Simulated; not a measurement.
**ThI3 (ReO3 type): response to moved atoms and strain**

Aim: move atoms of ThI3 (ReO3 type) or strain its cell, and read the forces, the stress and the rise in energy. The cell was built by placing the elements on the sites of a structure type; the runs don't test whether it is the stable form.

Computed with an electronic-structure code (DFT PBEsol, scalar-relativistic, plane waves, PAW, unless a step's input says otherwise).

**1. The starting structure**

Symmetry: Pm-3m, No. 221, cubic system. The conventional cell has a = 6.090 Å, b = 6.090 Å, c = 6.090 Å, α = 90.00°, β = 90.00°, γ = 90.00°. Th (site symmetry m-3m) has 6 I at 3.05 Å as nearest neighbours. I (site symmetry 4/mmm) is surrounded by 2 Th at 3.05 Å.

Coordinates:

```xyz
4
Lattice="6.0905 0.0000 0.0000 0.0000 6.0905 0.0000 0.0000 0.0000 6.0905" Properties=species:S:1:pos:R:3 pbc="T T T"
Th    0.0000    0.0000    0.0000
I     3.0452    0.0000    0.0000
I     0.0000    0.0000    3.0452
I     0.0000    3.0452    0.0000
```

An earlier run at PBEsol left this cell at 56.480 Å³/atom and -0.02 GPa (6×6×6 mesh).

The changes: atom 4 (I) moved 0.02 Å along x; strain e1 = -0.02, atoms carried along.

**2. Atom 4 (I) moved 0.02 Å along x**

Contents of input.yaml:

```yaml
crystal:
  lattice:
    - [6.0904783375, 0.0, 0.0]
    - [0.0, 6.0904783375, 0.0]
    - [0.0, 0.0, 6.0904783375]
  atoms:
    - { symbol: Th, position: [0.0, 0.0, 0.0] }
    - { symbol: I, position: [0.5, 0.0, 0.0] }
    - { symbol: I, position: [0.0, 0.0, 0.5] }
    - { symbol: I, position: [0.0032838143, 0.5, 0.0] }
basis:
  ecutwfc: 420
  ecutrho_ratio: 4
kpoints:
  mp_grid: { grid: [6, 6, 6] }
hamiltonian:
  xc: pbesol
scf:
  occupations: { method: gaussian, width: 0.05 }
output:
  forces: true
  stress: true
  eigenvalues: true
  write_density: true
  write_potential: true
  elf: true
  volumetric_format: npy
```

Started as:

```
$ dft run input.yaml --threads 4 --pin off --max-ram 4096MiB --backend cpu --events-out ev --progress --plain --runs-dir out
```

Standard output:

```text
Warning: RAYON_NUM_THREADS=4 ignored (pool sized by the plan → 4); use --threads N
Engine: dft, aarch64-unknown-linux-gnu
Pseudopotentials: kind: paw
Pseudopotential: Th, paw, valence charge 12, recommended cutoff 420 eV (normal), Th.paw
Pseudopotential: I, paw, valence charge 17, recommended cutoff 420 eV (normal), I.paw
Functional definition: PBEsol
  exchange = pbesol_x
  correlation = pbesol_c
Crystal: 4 atoms, lattice volume = 225.920 Å³
Basis set: ecut = 420 eV, 4385 PW (Γ), exchange–correlation on 90×90×90 points (8 copies of the dense FFT grid, shifted against one another)
Bands: 38, of which v1, the nominal top of the filled ones, is band 32 counted from 1 (31 counted from 0)
Symmetry: 4 space group operations
Space group: Pmm2 (ITA 25), of the structure as read, at distance tolerance 6.1e-5 Å
k-points: 64 of 216 (time reversal used)
Non-local potential: Th, projectors of the file, l = 0: 3, l = 1: 2, l = 2: 2, l = 3: 3
Non-local potential: I, projectors of the file, l = 0: 2, l = 1: 2, l = 2: 2, l = 3: 2
PAW form: soft (Blöchl's): semilocal exchange-correlation on the pseudo side does not see the compensation charge
PAW frozen core: Th, regenerated for the run's functional, and the local potential with it (the file was generated under x = pbe(κ = 0.804, μ = 0.2195149727645171), c = pbe(β = 0.06672455060314922))
PAW frozen core: I, regenerated for the run's functional, and the local potential with it (the file was generated under x = pbe(κ = 0.804, μ = 0.2195149727645171), c = pbe(β = 0.06672455060314922))
PAW one-centre angular grid: Th, 590 points (default); XC on 64 Gauss nodes
PAW one-centre angular grid: I, 590 points (default); XC on 64 Gauss nodes
Initial density: superposition of atomic densities (neutral atoms: chi_scale 0, normalization atom), corrected by the library's trained network
Initial wavefunctions: pseudopotential atomic-orbital guess
Functional: x = pbesol(κ = 0.804, μ = 0.12345679012345678), c = pbesol(β = 0.046)
SCF iter   1: F=—  HF=-35356.659682 eV  |F-HF|=—  |Δ(HF+E_count)|=         —  Δρ=5.11e-3  dr2=7.60e-2  ethr=1.77e-3  ⟨swp⟩=6.6  Hψ=10226  notcnv=0
preconditioner: auto → LDOS  [metal: Δε(μ)=0.036 eV  Ē_g=7.207 eV  σ=0.050 eV  W_gap=0.39  n_scr=32 (ndim 8)  ℏωp=12.4 eV  f_vac=0.309  D(μ)=5.08/eV (n_scr^D=26)  β→1.0]
SCF iter   2: F=—  HF=-35356.640079 eV  |F-HF|=—  |Δ(HF+E_count)|=   1.96e-2  Δρ=2.20e-3  dr2=9.80e-3  ethr=1.21e-4  ⟨swp⟩=3.9  Hψ=4881  notcnv=0  defer=89
SCF iter   3: F=—  HF=-35356.637518 eV  |F-HF|=—  |Δ(HF+E_count)|=   2.56e-3  Δρ=5.05e-4  dr2=8.12e-4  ethr=1.56e-5  ⟨swp⟩=2.8  Hψ=4794  notcnv=0  defer=89
SCF iter   4: F=—  HF=-35356.637369 eV  |F-HF|=—  |Δ(HF+E_count)|=   1.49e-4  Δρ=1.84e-4  dr2=1.61e-4  ethr=1.29e-6  ⟨swp⟩=2.0  Hψ=4366  notcnv=0  defer=89
SCF iter   5: F=—  HF=-35356.637344 eV  |F-HF|=—  |Δ(HF+E_count)|=   2.51e-5  Δρ=6.24e-5  dr2=1.72e-5  ethr=2.56e-7  ⟨swp⟩=2.0  Hψ=3300  notcnv=0  defer=89
SCF iter   6: F=—  HF=-35356.637315 eV  |F-HF|=—  |Δ(HF+E_count)|=   2.88e-5  Δρ=2.31e-5  dr2=2.43e-6  ethr=2.73e-8  ⟨swp⟩=2.3  Hψ=3631  notcnv=0  defer=89
SCF iter   7: F=—  HF=-35356.637314 eV  |F-HF|=—  |Δ(HF+E_count)|=   5.31e-7  Δρ=6.88e-6  dr2=1.87e-7  ethr=3.86e-9  ⟨swp⟩=2.1  Hψ=3394  notcnv=0  defer=89
SCF iter   8: F=-35356.637314 eV  HF=-35356.637314 eV  |F-HF|=1.72e-8  |Δ(HF+E_count)|=   9.00e-9  Δρ=3.19e-6  dr2=2.11e-8  ethr=1.59e-10  ⟨swp⟩=16.4  Hψ=19841  notcnv=0
SCF 1 converged in 8 iterations: F = -35356.637314 eV  dr2 = 2.11e-8
  Residual-converged pass: ⟨swp⟩=1.0  Hψ=2691  notcnv=0  max |occ|·‖R‖ = 7.0e-9 eV (tolerance 1.0e-8 eV)  dr2=2.11e-8  dr2_onsite=3.04e-9  max |Δocc| = 2.8e-10
WARN: The input density's exchange-correlation potential varies sharply where the density is thin. Do not read a vacuum level from v_tot or v_xc, or from such a field of the output density. On a cell that repeats whose density bears no net charge and no dipole along the vacuum's axis use v_es (v_loc + v_h of the components); under efield.dipole_correction with no amplitude use v_es + v_field, which holds any external_charges[].barrier, or the levels of the report's work_function block, which leave it out; under a non-zero efield.amplitude the vacuum is tilted and has no level; on a cell that repeats and bears such a dipole with no correction it is tilted too, and efield.dipole_correction with no amplitude gives each side of its ramp a level where efield: is served; in a cell that repeats whose density bears a net charge (total_charge, or a fill off its count) it is curved and has none; of a slab under crystal.periodic whose density bears no net charge use v_es, which has a level on each side, short of where the two are joined; of another it falls or rises all the way out and has none; of a slab beside external_charges read slab_vacuum_level instead, which it has where they leave it neutral. The grid or the basis barely resolves most such structure, and the values can differ between equally converged runs; as a rule a tighter scf.convergence.dr2_threshold does not remove it. Where the density itself ripples (under the LDA too) a higher basis.ecutwfc lessens it. The files hold the spikes' plane waves up to the density's cutoff. Files: v_tot and the like, and their columns of v_z.tsv (output.write_potential); v_xc and the like, and their columns of v_comp_z.tsv (output.write_potential_components); where files of the output density stand in their place, no point of their own thin density is over the threshold below, and this is of outcome.potential() and, of a run that writes arrays (npy), the arrays of these names. Measured: with its Gaussian average of σ = 0.25 Å subtracted twice, the exchange-correlation potential is over 0.1 eV at 532 of the grid points where the equally averaged density (valence and model cores) is under 1e-3 e/Å³, and 0.879 eV at the most among them, at an averaged density of 1.8e-4 e/Å³. See output.write_potential in the manual, Limitations
SCF converged after 8 iterations
Free energy (F): -35356.637314 eV
Harris-Foulkes:  -35356.637314 eV  (|F-HF|=1.72e-8)
Internal energy: -35356.630726 eV  (E = F + TS)
E sigma→0 (E₀):  -35356.634020 eV
Entropy (-TS):   -0.006588 eV (-1.647 meV/atom)
Fermi energy:    5.215387 eV
--- Per-component energies (eV) ---
  E_band       = -1418.235291
  E_kinetic    = 792.708116
  E_local      = -8698.235573  (includes V_loc(G=0)·N_el)
  E_nonlocal   = -104.507552
  E_hartree    = 4227.286026
  E_xc         = -765.527934
  E_vxc        = -560.567200  (∫ρ·V_xc dr)
  E_paw        = -26085.841549  (= ΣΔE_a)
  E_vpaw       = -1302.203273  (= ΣTr[D̂ρ^β])
  E_aug_tail   = 0.000034  (compensation charges beyond the density's cutoff)
  E_ewald      = -4723.886049
  E_core_change = 1.373755  (= ΣΔE_core)
  E_smearing   = -0.006588  (= −TS)
  E_closure    = -0.000000  (closes the sum)
  Σ components = -35356.637314   (vs F -35356.637314, Δ=0.00e0)
--- Forces (eV/Å), atoms counted from 1 ---
  atom   1  Th     0.00582809     0.00000000     0.00000000
  atom   2  I      0.01051576     0.00000000     0.00000000
  atom   3  I     -0.00071130     0.00000000     0.00000000
  atom   4  I     -0.01575799     0.00000000     0.00000000
  max |Σ_I F_I| component: 1.25e-4 eV/Å
--- Stress (GPa, compression-positive) ---
       -0.017512       0.000000       0.000000
        0.000000      -0.018139       0.000000
        0.000000       0.000000      -0.017784
  P = ⅓ Tr σ = -0.0178 GPa (-0.178 kbar)
--- Band table (eV; the first three rows and the last of 64) ---
  k-point 0: bands = ["-41.1779", "-41.1754", "-41.1753", "-41.1373", "-41.1373", "-41.1372", "-41.1365", "-41.1365", "-41.1365", "-41.0838", "-41.0837", "-41.0837", "-41.0837", "-41.0836", "-41.0834", "-35.8534", "-13.9090", "-13.9090", "-13.9090", "-9.1709", "-8.8525", "-8.8523", "0.9023", "0.9026", "0.9027", "1.6657", "1.6657", "1.6659", "1.7377", "1.7377", "1.7378", "4.8057", "4.8058", "4.8063", "6.0224", "6.2774", "6.2778", "6.2778"]
  k-point 1: bands = ["-41.1777", "-41.1754", "-41.1753", "-41.1373", "-41.1373", "-41.1372", "-41.1366", "-41.1365", "-41.1365", "-41.0838", "-41.0837", "-41.0837", "-41.0837", "-41.0836", "-41.0835", "-35.8537", "-13.9400", "-13.9085", "-13.9084", "-9.1245", "-8.8517", "-8.7678", "0.5610", "0.9208", "0.9211", "1.4770", "1.5616", "1.5616", "1.6399", "1.7199", "1.7199", "4.8149", "5.0611", "5.0612", "6.0169", "6.2637", "6.2764", "6.2857"]
  k-point 2: bands = ["-41.1773", "-41.1756", "-41.1753", "-41.1373", "-41.1371", "-41.1370", "-41.1367", "-41.1366", "-41.1365", "-41.0838", "-41.0837", "-41.0837", "-41.0837", "-41.0836", "-41.0835", "-35.8543", "-13.9994", "-13.9075", "-13.9074", "-9.0783", "-8.8505", "-8.5382", "-0.2339", "0.9817", "0.9820", "1.2823", "1.3258", "1.3262", "1.5893", "1.7181", "1.7182", "4.8325", "5.5824", "5.5824", "6.0056", "6.1733", "6.2737", "6.3261"]
  k-point 63: bands = ["-41.1758", "-41.1757", "-41.1756", "-41.1370", "-41.1370", "-41.1369", "-41.1369", "-41.1368", "-41.1368", "-41.0838", "-41.0837", "-41.0837", "-41.0837", "-41.0836", "-41.0836", "-35.8571", "-14.0236", "-14.0236", "-14.0235", "-8.3979", "-8.3978", "-8.3978", "-1.1544", "-0.3269", "-0.3265", "0.3217", "0.3218", "0.3219", "2.4478", "2.4478", "2.4479", "5.7133", "5.7133", "5.7134", "5.7830", "5.7830", "5.7831", "5.9003"]
```

Wall time 34 s (4 threads of Arm Neoverse N1, shared host); peak memory 0.83 GiB.

This gives: volume 56.480 Å³/atom, pressure -0.02 GPa, metallic.

Density in a lattice plane of the grid's cell (edges 6.09 and 6.09 Å, at 0.000 of the third edge), which holds Th and I.

Ten even steps from ' ' (0.00 e/Å³) to '@' (18.55 e/Å³):
```
                    ::++##++::                  
                      ......                    
                                                
                                                
                                                
                                                
                                                
::..                                          ..
##++::                                      ::++
@@##--                                      --##
##++::                                      ::++
::..                                          ..
                                                
                                                
                                                
                                                
                                                
                      ......                    
                    ::++##++::                  
                    --%%@@%%--                  
```
Columns run along the first of these edges and rows up along the second, over one cell in 24 and 20 even steps from the bottom left corner. Atoms in the plane (fractional): Th at (0.00, 0.00), I at (0.50, 0.00), I at (0.00, 0.50).

ELF in the same plane.

Ten even steps from ' ' (0.00) to '@' (0.81):
```
  ::##@@##----##%%##++--::--++##%%##----##@@##::
##@@@@@@++::--##%%%%##**++**##%%%%##--::++@@@@@@
@@%%%%**--..::**%%%%%%%%##%%%%%%%%**::..--**%%%%
====--::......--**%%@@@@@@@@@@%%**--......::--==
--------::......--++##%%%%%%##++--......::------
########**==..    ..--++++++--..    ..==**######
####%%%%%%##==..      ......      ..==##%%%%%%##
++**##%%%%@@##--..              ..--##@@%%%%##**
..::++##%%@@%%++::              ::++%%@@%%##++::
##::==##%%@@%%**::              ::**%%@@%%##==::
..::++##%%@@%%++::              ::++%%@@%%##++::
++**##%%%%@@##--..              ..--##@@%%%%##**
####%%%%%%##==..      ......      ..==##%%%%%%##
########**==..    ..--++++++--..    ..==**######
--------::......--++##%%%%%%##++--......::------
====--::......--**%%@@@@@@@@@@%%**--......::--==
@@%%%%**--..::**%%%%%%%%##%%%%%%%%**::..--**%%%%
##@@@@@@++::--##%%%%##**++**##%%%%##--::++@@@@@@
  ::##@@##----##%%##++--::--++##%%##----##@@##::
    ++@@%%==--####**==::##::==**####--==%%@@++  
```
Columns run along the first of these edges and rows up along the second, over one cell in 24 and 20 even steps from the bottom left corner. Atoms in the plane (fractional): Th at (0.00, 0.00), I at (0.50, 0.00), I at (0.00, 0.50).

Both are smooth fields of the valence electrons: close to the nuclei they are not physical.

Maxima of ELF outside the ion cores: 0.78 beside I, off the lines to its neighbours, 1.4 Å from I.

**3. Strain e1 = -0.02, atoms carried along**

Contents of input.yaml:

```yaml
crystal:
  lattice:
    - [5.9686687707, 0.0, 0.0]
    - [0.0, 6.0904783375, 0.0]
    - [0.0, 0.0, 6.0904783375]
  atoms:
    - { symbol: Th, position: [0.0, 0.0, 0.0] }
    - { symbol: I, position: [0.5, 0.0, 0.0] }
    - { symbol: I, position: [0.0, 0.0, 0.5] }
    - { symbol: I, position: [0.0, 0.5, 0.0] }
basis:
  ecutwfc: 420
  ecutrho_ratio: 4
kpoints:
  mp_grid: { grid: [6, 6, 6] }
hamiltonian:
  xc: pbesol
scf:
  occupations: { method: gaussian, width: 0.05 }
output:
  forces: true
  stress: true
  eigenvalues: true
```

Started as:

```
$ dft run input.yaml --threads 4 --pin off --max-ram 4096MiB --backend cpu --events-out ev --progress --plain --runs-dir out
```

Standard output:

```text
Warning: RAYON_NUM_THREADS=4 ignored (pool sized by the plan → 4); use --threads N
[... 7 set-up lines as earlier in the session ...]
Crystal: 4 atoms, lattice volume = 221.401 Å³
Basis set: ecut = 420 eV, 4319 PW (Γ), exchange–correlation on 80×90×90 points (8 copies of the dense FFT grid, shifted against one another)
Bands: 38, of which v1, the nominal top of the filled ones, is band 32 counted from 1 (31 counted from 0)
Symmetry: 16 space group operations
Space group: P4/mmm (ITA 123), of the structure as read, at distance tolerance 6.0e-5 Å
k-points: 40 of 216
[... 10 set-up lines as earlier in the session ...]
SCF iter   1: F=—  HF=-35356.634839 eV  |F-HF|=—  |Δ(HF+E_count)|=         —  Δρ=4.85e-3  dr2=6.69e-2  ethr=1.77e-3  ⟨swp⟩=6.7  Hψ=6396  notcnv=0
preconditioner: auto → LDOS  [metal: Δε(μ)=0.030 eV  Ē_g=7.274 eV  σ=0.050 eV  W_gap=0.32  n_scr=32 (ndim 8)  ℏωp=12.5 eV  f_vac=0.305  D(μ)=4.62/eV (n_scr^D=26)  β→1.0]
SCF iter   2: F=—  HF=-35356.614494 eV  |F-HF|=—  |Δ(HF+E_count)|=   2.03e-2  Δρ=2.14e-3  dr2=7.60e-3  ethr=1.06e-4  ⟨swp⟩=3.9  Hψ=3028  notcnv=0  defer=53
SCF iter   3: F=—  HF=-35356.614932 eV  |F-HF|=—  |Δ(HF+E_count)|=   4.38e-4  Δρ=6.26e-4  dr2=1.07e-3  ethr=1.21e-5  ⟨swp⟩=2.7  Hψ=2969  notcnv=0  defer=53
SCF iter   4: F=—  HF=-35356.614997 eV  |F-HF|=—  |Δ(HF+E_count)|=   6.53e-5  Δρ=2.81e-4  dr2=2.78e-4  ethr=1.70e-6  ⟨swp⟩=2.0  Hψ=2730  notcnv=0  defer=53
SCF iter   5: F=—  HF=-35356.614999 eV  |F-HF|=—  |Δ(HF+E_count)|=   1.73e-6  Δρ=9.83e-5  dr2=3.01e-5  ethr=4.41e-7  ⟨swp⟩=2.0  Hψ=2067  notcnv=0  defer=53
SCF iter   6: F=—  HF=-35356.614965 eV  |F-HF|=—  |Δ(HF+E_count)|=   3.42e-5  Δρ=3.75e-5  dr2=6.32e-6  ethr=4.78e-8  ⟨swp⟩=2.0  Hψ=2111  notcnv=0  defer=53
SCF iter   7: F=—  HF=-35356.614963 eV  |F-HF|=—  |Δ(HF+E_count)|=   1.51e-6  Δρ=1.30e-5  dr2=6.94e-7  ethr=1.00e-8  ⟨swp⟩=2.0  Hψ=2731  notcnv=0  defer=53
SCF iter   8: F=-35356.614963 eV  HF=-35356.614963 eV  |F-HF|=1.03e-8  |Δ(HF+E_count)|=   1.35e-8  Δρ=4.42e-6  dr2=4.25e-8  ethr=1.59e-10  ⟨swp⟩=9.8  Hψ=7482  notcnv=0
SCF 1 converged in 8 iterations: F = -35356.614963 eV  dr2 = 4.25e-8
SCF converged after 8 iterations
Free energy (F): -35356.614963 eV
Harris-Foulkes:  -35356.614963 eV  (|F-HF|=1.03e-8)
Internal energy: -35356.608895 eV  (E = F + TS)
E sigma→0 (E₀):  -35356.611929 eV
Entropy (-TS):   -0.006068 eV (-1.517 meV/atom)
Fermi energy:    5.403160 eV
--- Per-component energies (eV) ---
  E_band       = -1407.355255
  E_kinetic    = 793.967779
  E_local      = -8647.695262  (includes V_loc(G=0)·N_el)
  E_nonlocal   = -104.398411
  E_hartree    = 4207.134229
  E_xc         = -766.108992
  E_vxc        = -561.328579  (∫ρ·V_xc dr)
  E_paw        = -26085.852757  (= ΣΔE_a)
  E_vpaw       = -1302.165560  (= ΣTr[D̂ρ^β])
  E_aug_tail   = 0.000038  (compensation charges beyond the density's cutoff)
  E_ewald      = -4755.029273
  E_core_change = 1.373755  (= ΣΔE_core)
  E_smearing   = -0.006068  (= −TS)
  E_closure    = 0.000000  (closes the sum)
  Σ components = -35356.614963   (vs F -35356.614963, Δ=0.00e0)
--- Forces (eV/Å), atoms counted from 1 ---
  atom   1  Th    -0.00000000     0.00000000     0.00000000
  atom   2  I     -0.00000000     0.00000000     0.00000000
  atom   3  I      0.00000000     0.00000000     0.00000000
  atom   4  I      0.00000000     0.00000000     0.00000000
  max |Σ_I F_I| component: 5.97e-29 eV/Å
--- Stress (GPa, compression-positive) ---
        1.683697      -0.000000       0.000000
       -0.000000       0.098721       0.000000
        0.000000       0.000000       0.098721
  P = ⅓ Tr σ = 0.6270 GPa (6.270 kbar)
--- Band table (eV; the first three rows and the last of 40) ---
  k-point 0: bands = ["-41.0777", "-41.0361", "-41.0361", "-40.9888", "-40.9888", "-40.9763", "-40.9746", "-40.9374", "-40.9367", "-40.9354", "-40.9354", "-40.8830", "-40.8829", "-40.8829", "-40.8828", "-35.5859", "-13.7131", "-13.6632", "-13.6632", "-9.0528", "-8.7311", "-8.6551", "1.0549", "1.0549", "1.1334", "1.7942", "1.7942", "1.8666", "1.9242", "1.9242", "1.9373", "4.9605", "4.9605", "5.0060", "6.2806", "6.5408", "6.5548", "6.5548"]
  k-point 1: bands = ["-41.0777", "-41.0361", "-41.0361", "-40.9888", "-40.9888", "-40.9761", "-40.9746", "-40.9374", "-40.9367", "-40.9354", "-40.9354", "-40.8830", "-40.8829", "-40.8829", "-40.8828", "-35.5862", "-13.7125", "-13.6949", "-13.6627", "-9.0206", "-8.7109", "-8.5748", "0.7430", "1.0739", "1.1502", "1.6075", "1.7240", "1.7618", "1.7936", "1.8711", "1.9202", "4.9688", "5.2241", "5.2659", "6.2750", "6.5167", "6.5434", "6.5599"]
  k-point 2: bands = ["-41.0777", "-41.0361", "-41.0361", "-40.9888", "-40.9888", "-40.9757", "-40.9748", "-40.9372", "-40.9368", "-40.9354", "-40.9354", "-40.8829", "-40.8829", "-40.8829", "-40.8828", "-35.5868", "-13.7555", "-13.7115", "-13.6616", "-8.9869", "-8.7020", "-8.3389", "-0.0331", "1.1351", "1.2071", "1.3992", "1.5034", "1.5277", "1.7376", "1.8529", "1.9185", "4.9858", "5.7817", "5.8055", "6.2633", "6.4391", "6.5552", "6.5556"]
  k-point 39: bands = ["-41.0770", "-41.0361", "-41.0361", "-40.9888", "-40.9888", "-40.9750", "-40.9750", "-40.9370", "-40.9370", "-40.9355", "-40.9353", "-40.8829", "-40.8829", "-40.8829", "-40.8828", "-35.5901", "-13.8676", "-13.7793", "-13.7793", "-8.2126", "-8.1958", "-8.1958", "-1.0222", "-0.2483", "-0.1227", "0.3908", "0.3908", "0.5167", "2.6351", "2.6351", "2.6414", "5.9390", "5.9524", "5.9524", "6.0242", "6.0242", "6.0319", "6.1405"]
```

Run time: 9.7 s. Hardware: 4 threads of Arm Neoverse N1, shared host; peak memory 0.76 GiB.

This gives: volume 55.350 Å³/atom, pressure 0.63 GPa, metallic.

**4. Results**

| change | change of free energy (meV/atom) | largest force (eV/Å) | largest change of stress (GPa) |
| --- | --- | --- | --- |
| atom 4 (I) moved 0.02 Å along x | 0.04 | 0.016 | 0.00 |
| strain e1 = -0.02, atoms carried along | 5.63 | 0.000 | 1.70 |

Moving atom 4 by 0.02 Å meets a restoring force of 0.016 eV/Å along the move, a force constant of about 0.8 eV/Å². The strain e1 = -0.02 changes that stress component by +1.70 GPa (compression positive), a ratio of 85 GPa; that is a secant over a finite strain with the atoms carried along, not the elastic constant. No change lowers the energy by more than 0.5 meV/atom; other distortions weren't tried. Spin–orbit coupling is left out, though the cell holds Th; in elements this heavy it can shift levels and gaps by tenths of an eV. Spin polarisation wasn't allowed in this run.
